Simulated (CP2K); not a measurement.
**CH5InO (SMILES O[CH2][InH2]) at PM3**

What is the energy difference between two shapes of CH5InO at PM3? 

The calculation is run with CP2K 2026.2.

2 further runs of the same task are left out: 1 that didn't finish, 1 set aside as unsound or not needed.

## (1) Starting point

CH5InO: 8 atoms, total charge 0, spin state singlet. As SMILES, `O[CH2][InH2]`. Geometry: a GFN2-xTB relaxation, a rough one for these elements and not checked as a minimum. This is one conformer, not always the lowest.

Bond lengths: O1–C2 1.416 Å, C2–In3 2.271 Å, O1–H4 0.965 Å, C2–H5 1.096 Å, C2–H6 1.093 Å, In3–H7 1.769 Å, In3–H8 1.757 Å. Angles: O1–C2–In3 102.9°, O1–C2–H5 111.3°, O1–C2–H6 107.0°, In3–C2–H5 117.0°, In3–C2–H6 109.1°, C2–O1–H4 108.2°, C2–In3–H7 131.5°, C2–In3–H8 112.7°, H5–C2–H6 109.0°, H7–In3–H8 115.0°.

## (2) Energy and gradient at PM3

molecule.xyz reads:

```xyz
8

O     -0.996880     0.778600    -1.029710
C     -0.057400     0.979370     0.010790
In     0.712810    -1.119470     0.412140
H     -1.773280     0.344090    -0.654810
H     -0.506290     1.514960     0.854940
H      0.753470     1.584030    -0.402390
H      2.333300    -1.720080     0.789720
H     -0.465710    -2.361510     0.019320
```

calc.inp reads:

```
&FORCE_EVAL
   METHOD QS
   &DFT
      CHARGE 0
      MULTIPLICITY 1
      &QS
         METHOD PM3
         EPS_DEFAULT 1.0E-10
         &SE
            &COULOMB
               CUTOFF [angstrom] 50
               RC_RANGE [angstrom] 0
            &END COULOMB
            &EXCHANGE
               CUTOFF [angstrom] 50
               RC_RANGE [angstrom] 0
            &END EXCHANGE
         &END SE
      &END QS
      &POISSON
         PERIODIC NONE
         POISSON_SOLVER ANALYTIC
      &END POISSON
      &SCF
         SCF_GUESS ATOMIC
         EPS_SCF 1.0E-07
         MAX_SCF 40
         &OT ON
            MINIMIZER DIIS
            PRECONDITIONER FULL_ALL
         &END OT
         &OUTER_SCF
            EPS_SCF 1.0E-07
            MAX_SCF 10
         &END OUTER_SCF
      &END SCF
      &PRINT
         &MOMENTS
            PERIODIC F
            REFERENCE COM
            MAX_MOMENT 1
         &END MOMENTS
         &MO_CUBES
            NLUMO 5
            NHOMO -1
            WRITE_CUBE F
         &END MO_CUBES
         &HIRSHFELD OFF
         &END HIRSHFELD
      &END PRINT
   &END DFT
   &SUBSYS
      &CELL
         ABC [angstrom] 20.1 19.9 17.9
         PERIODIC NONE
      &END CELL
      &TOPOLOGY
         COORD_FILE_NAME molecule.xyz
         COORD_FILE_FORMAT XYZ
         &CENTER_COORDINATES
         &END CENTER_COORDINATES
      &END TOPOLOGY
   &END SUBSYS
   &PRINT
      &FORCES ON
      &END FORCES
   &END PRINT
&END FORCE_EVAL

&GLOBAL
   PROJECT calc
   RUN_TYPE ENERGY_FORCE
   PRINT_LEVEL MEDIUM
&END GLOBAL
```

Command:

```sh
$ OMP_NUM_THREADS=1 cp2k.psmp -i calc.inp > calc.out 2>&1
```

The program printed:

```text
CP2K| version string:                                       CP2K version 2026.2
[...]
 GLOBAL| Method name                                                        CP2K
[...]
 GLOBAL| Run type                                                   ENERGY_FORCE
[...]
                             - Atoms:                                          8
[...]
                             - Spherical basis functions:                     17
[...]
 Number of electrons:                                                         18
[...]
     1 OT DIIS     0.15E+00    0.0     0.47727744       -16.3352095715 -1.63E+01
[...]
     6 OT DIIS     0.15E+00    0.0     0.00000008       -19.9176062620 -4.92E-12
  *** SCF run converged in     6 steps ***
  Core-core repulsion energy [eV]:                            789.37330879749686
  Core Hamiltonian energy [eV]:                              -833.70243716514267
  Two-electron integral energy [eV]:                         -995.31300226354267
  Electronic energy [eV]:                                   -1331.35893829691395
  Total energy [eV]:                                         -541.98562949941720
  Atomic reference energy [eV]:                               541.71888891307867
  Heat of formation [kcal/mol]:                                -6.15118453732535
[...]
 SE_DIPOLE| Moment [Debye]          0.67586437      -0.67173069      -0.93466573
 SE_DIPOLE| Derivative [a.u.]       0.00000000       0.00000000       0.00000000
 *** WARNING in qs_scf_post_se.F:140 :: Printing of MO cube files not ***
 *** implemented for Semi-Empirical method.                           ***
 ENERGY| Total FORCE_EVAL ( QS ) energy [hartree]            -19.917606262014420
 FORCES| Atomic forces [hartree/bohr]
 FORCES|   Atom     x               y               z               |f|
 FORCES|      1  8.17130224E-03 -2.10792974E-03  2.03736840E-02   2.20522232E-02
 FORCES|      2 -1.65115429E-02 -1.85965276E-02 -1.32964186E-02   2.82002950E-02
 FORCES|      3 -6.10578330E-03 -2.77629394E-04 -4.56062430E-03   7.62607119E-03
 FORCES|      4  1.68728391E-02  5.43762226E-03 -3.10826048E-03   1.79978254E-02
 FORCES|      5  2.48528067E-03 -4.98677569E-03  3.66482760E-03   6.66899641E-03
 FORCES|      6  1.67682372E-03 -2.60185049E-04 -3.74847400E-03   4.11466784E-03
 FORCES|      7 -1.56976203E-02  1.02786266E-02 -3.80406792E-03   1.91451399E-02
 FORCES|      8  9.10870080E-03  1.05127986E-02  4.47933372E-03   1.46134115E-02
 FORCES| Sum     1.66533454E-16  2.77555756E-17  2.08166817E-17
 FORCES| Total atomic force                                       1.70109075E-16
[...]
```

Wall time 2.1 s (1 thread of Intel Xeon Platinum 8375C at 2.90GHz (Ice Lake), shared host); peak memory 0.18 GiB.

## (3) The distorted shape

molecule.xyz reads:

```xyz
8

O     -1.066437     0.870033    -1.070340
C     -0.026792     1.109508     0.126683
In     0.730853    -1.192574     0.423839
H     -1.755254     0.259466    -0.620876
H     -0.337135     1.460464     0.901122
H      0.692126     1.591362    -0.466369
H      2.330737    -1.713125     0.830760
H     -0.497898    -2.349063    -0.037386
```

molecule.inp reads:

```
&GLOBAL
  PROJECT molecule
  RUN_TYPE ENERGY_FORCE
  PRINT_LEVEL MEDIUM
&END

&FORCE_EVAL
  METHOD QS
  &DFT
    &QS
      METHOD PM3
      EPS_DEFAULT 1.0E-10
      &SE
        &COULOMB
          CUTOFF [angstrom] 50
          RC_RANGE [angstrom] 0
        &END
        &EXCHANGE
          CUTOFF [angstrom] 50
          RC_RANGE [angstrom] 0
        &END
      &END
    &END
    ! cluster boundary conditions
    &POISSON
      PERIODIC NONE
      POISSON_SOLVER ANALYTIC
    &END
    &SCF
      SCF_GUESS ATOMIC
      EPS_SCF 1.0E-07
      MAX_SCF 40
      &OT
        MINIMIZER DIIS
        PRECONDITIONER FULL_ALL
      &END
      &OUTER_SCF
        EPS_SCF 1.0E-07
        MAX_SCF 10
      &END
    &END
    &PRINT
      &MOMENTS
        PERIODIC F
        REFERENCE COM
        MAX_MOMENT 1
      &END
      &MO_CUBES
        NLUMO 5
        NHOMO -1
        WRITE_CUBE F
      &END
      &HIRSHFELD OFF
      &END
    &END
  &END
  ! atoms, cell and kinds
  &SUBSYS
    ! box in angstrom
    &CELL
      ABC 20.1 19.9 18
      PERIODIC NONE
    &END
    &TOPOLOGY
      COORD_FILE_NAME molecule.xyz
      COORD_FILE_FORMAT XYZ
      &CENTER_COORDINATES
      &END
    &END
  &END
  &PRINT
    &FORCES ON
    &END
  &END
&END
```

Command:

```sh
$ OMP_NUM_THREADS=1 cp2k.psmp -i molecule.inp -o molecule.out
```

The program printed:

```text
CP2K| version string:                                       CP2K version 2026.2
[...]
 GLOBAL| Method name                                                        CP2K
[...]
 GLOBAL| Run type                                                   ENERGY_FORCE
[...]
                             - Atoms:                                          8
[...]
                             - Spherical basis functions:                     17
[...]
 Number of electrons:                                                         18
[...]
     1 OT DIIS     0.15E+00    0.0     0.46750974       -16.4388028473 -1.64E+01
[...]
     6 OT DIIS     0.15E+00    0.0     0.00000005       -19.8476937224 -9.88E-13
  *** SCF run converged in     6 steps ***
  Core-core repulsion energy [eV]:                            764.69492652332735
  Core Hamiltonian energy [eV]:                              -831.62681350734374
  Two-electron integral energy [eV]:                         -946.30265112815675
  Electronic energy [eV]:                                   -1304.77813907142217
  Total energy [eV]:                                         -540.08321254809471
  Atomic reference energy [eV]:                               541.71888891307867
  Heat of formation [kcal/mol]:                                37.71959604073712
[...]
 SE_DIPOLE| Moment [Debye]          0.29540838      -0.31398515      -1.32074968
 SE_DIPOLE| Derivative [a.u.]       0.00000000       0.00000000       0.00000000
 *** WARNING in qs_scf_post_se.F:140 :: Printing of MO cube files not ***
 *** implemented for Semi-Empirical method.                           ***
 ENERGY| Total FORCE_EVAL ( QS ) energy [hartree]            -19.847693722418615
 FORCES| Atomic forces [hartree/bohr]
 FORCES|   Atom     x               y               z               |f|
 FORCES|      1  1.75291959E-02 -3.61269926E-02  1.12027189E-01   1.19006401E-01
 FORCES|      2  2.81349032E-03 -1.33146679E-01 -2.13947920E-01   2.52011242E-01
 FORCES|      3 -2.29542421E-02  2.76970838E-02 -1.47035192E-02   3.88615383E-02
 FORCES|      4  4.39214787E-02  3.75275787E-02 -3.03598137E-02   6.52620390E-02
 FORCES|      5 -6.87388673E-02  7.33420117E-02  1.53103352E-01   1.83152174E-01
 FORCES|      6  2.66760604E-02  1.68679192E-02 -8.46778980E-03   3.26778574E-02
 FORCES|      7 -9.04410682E-03  5.35922679E-03 -2.76666078E-03   1.08706758E-02
 FORCES|      8  9.79699087E-03  8.47985158E-03  5.11516195E-03   1.39303193E-02
 FORCES| Sum     3.60822483E-16 -2.22044605E-16 -2.08166817E-17
 FORCES| Total atomic force                                       4.24181571E-16
[...]
```

It took 1.8 s on 1 thread of Intel Xeon Platinum 8375C at 2.90GHz (Ice Lake), shared host; peak memory 0.19 GiB.

## (4) What came out

At PM3:

| quantity | value |
| --- | --- |
| first shape: total energy | -19.91761 Eh |
| first shape: dipole moment | 1.33 D |
| first shape: heat of formation at this unrelaxed shape | -6.2 kcal/mol |
| first shape: largest force on an atom | 1.450 eV/Å |
| distorted shape: total energy | -19.84769 Eh |
| distorted shape: dipole moment | 1.39 D |
| distorted shape: heat of formation at this unrelaxed shape | 37.7 kcal/mol |
| distorted shape: largest force on an atom | 12.959 eV/Å |
| energy change with the atoms displaced | 1.902 eV |

In words: With the atoms displaced the energy rises by 1.90 eV (184 kJ/mol). The first shape isn't relaxed at this level, so the change isn't measured from a minimum. The largest force (first shape) is 1.45 eV/Å: the shape isn't a stationary point for this species at this level.
